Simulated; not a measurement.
# InHg2F5: from a guess to a relaxed structure, part 4 of 4

Aim: relax a trial structure of InHg2F5 and see where it ends.

DFT PBE, scalar-relativistic, plane waves, PAW. The steps go on from the part before.

### 5 Changing settings: ecutwfc 51.4 Ry, basis.precision f64, occupations.width 0.025, eigensolver.kind davidson

input.yaml

```yaml
crystal:
  lattice:
    - [4.6874126136, 0.0, 0.0]
    - [0.0, 4.6874126136, 0.0]
    - [0.0, 0.0, 8.5238952579]
  atoms:
    - { symbol: In, position: [0.0, 0.0, 0.5] }
    - { symbol: Hg, position: [0.0, 0.0, 0.1900662247] }
    - { symbol: Hg, position: [0.0, 0.0, 0.8099337753] }
    - { symbol: F, position: [0.2548278361, 0.2548278361, 0.0] }
    - { symbol: F, position: [0.7451721639, 0.7451721639, 0.0] }
    - { symbol: F, position: [0.7451721639, 0.2548278361, 0.0] }
    - { symbol: F, position: [0.2548278361, 0.7451721639, 0.0] }
    - { symbol: F, position: [0.5, 0.5, 0.5] }
basis:
  ecutwfc: "51.4 Ry"
  precision: f64
kpoints:
  mp_grid: { grid: [8, 8, 6] }
hamiltonian:
  xc: pbe
scf:
  occupations: { method: gaussian, width: 0.025 }
  eigensolver: { kind: davidson }
output:
  forces: true
  eigenvalues: true
  stress: true
```

On the command line:

```bash
dft run input.yaml --threads 1 --pin off --max-ram 2560MiB --backend cpu --events-out ev --progress --plain --runs-dir out
```

Log, cut to the lines that bear on the results:

```text
Warning: RAYON_NUM_THREADS=1 ignored (pool sized by the plan → 1); use --threads N
[...]
Pseudopotentials: kind: paw
Pseudopotential: In, paw, valence charge 13, recommended cutoff 420 eV (normal), In.paw
Pseudopotential: Hg, paw, valence charge 20, recommended cutoff 420 eV (normal), Hg.paw
Pseudopotential: F, paw, valence charge 7, recommended cutoff 420 eV (normal), F.paw
Functional definition: PBE
[...]
Crystal: 8 atoms, lattice volume = 187.286 Å³
[...]
  atom   5  F     -0.00568573    -0.00568573     0.00000000
  atom   6  F     -0.00568573     0.00568573     0.00000000
  atom   7  F      0.00568573    -0.00568573     0.00000000
  atom   8  F      0.00000000     0.00000000     0.00000000
[...]
--- Stress (GPa, compression-positive) ---
       -0.066167       0.000000       0.000000
        0.000000      -0.066167       0.000000
        0.000000       0.000000      -0.039898
  P = ⅓ Tr σ = -0.0574 GPa (-0.574 kbar)
--- Band table (eV; the first three rows and the last of 60) ---
[...]
```

Run time: 5 min. Hardware: 1 thread of Arm Neoverse N1, shared host; peak memory 1 GiB.

```tsv
run	ending	energy change	pressure (GPa)	gap (eV)	force (eV/Å)	cycles	time
step 4	converged	0	0.0	0.00	0.01	-	10 min
variant	converged	-4.0 meV/atom (σ→0)	-0.1	0.00	0.02	14	5 min
```

Changing the cutoff, arithmetic precision, smearing and solver moves the energy by -4.0 meV/atom (σ→0 values). More than one kind of setting changed, and this run alone doesn't tell their shares apart.

### 6 Summary of results

The summary covers parts 1 to 4. Changes of volume or cell count from the first structure of part 1.

```
                                                              quantity                                                                      value
                                symmetry at the end (tolerance 0.05 Å)                                               space group P4/mmm (No. 123)
                                                     conventional cell  a = 4.687 Å, b = 4.687 Å, c = 8.524 Å, α = 90.00°, β = 90.00°, γ = 90.00°
                                                                volume                                                              23.41 Å³/atom
energy over the elements (uncorrected; H, N, O, F and Cl as molecules)                                                              -0.62 eV/atom
                                                       gap on the mesh                                                               none (metal)
```

In words: The symmetry goes from space group P4/m (No. 83) to space group P4/mmm (No. 123), and the volume per atom grows by 12.4 % from the first guess. A negative formation energy is needed for stability but isn't enough; other structures and compounds were not set against it here. No finished test with a distortion of lower symmetry is shown, so the end may be a saddle point. Spin-orbit coupling is left out for Hg. Where forces pass 15 eV/Å atoms stand far too close, the PAW spheres overlap strongly and those numbers are rough.
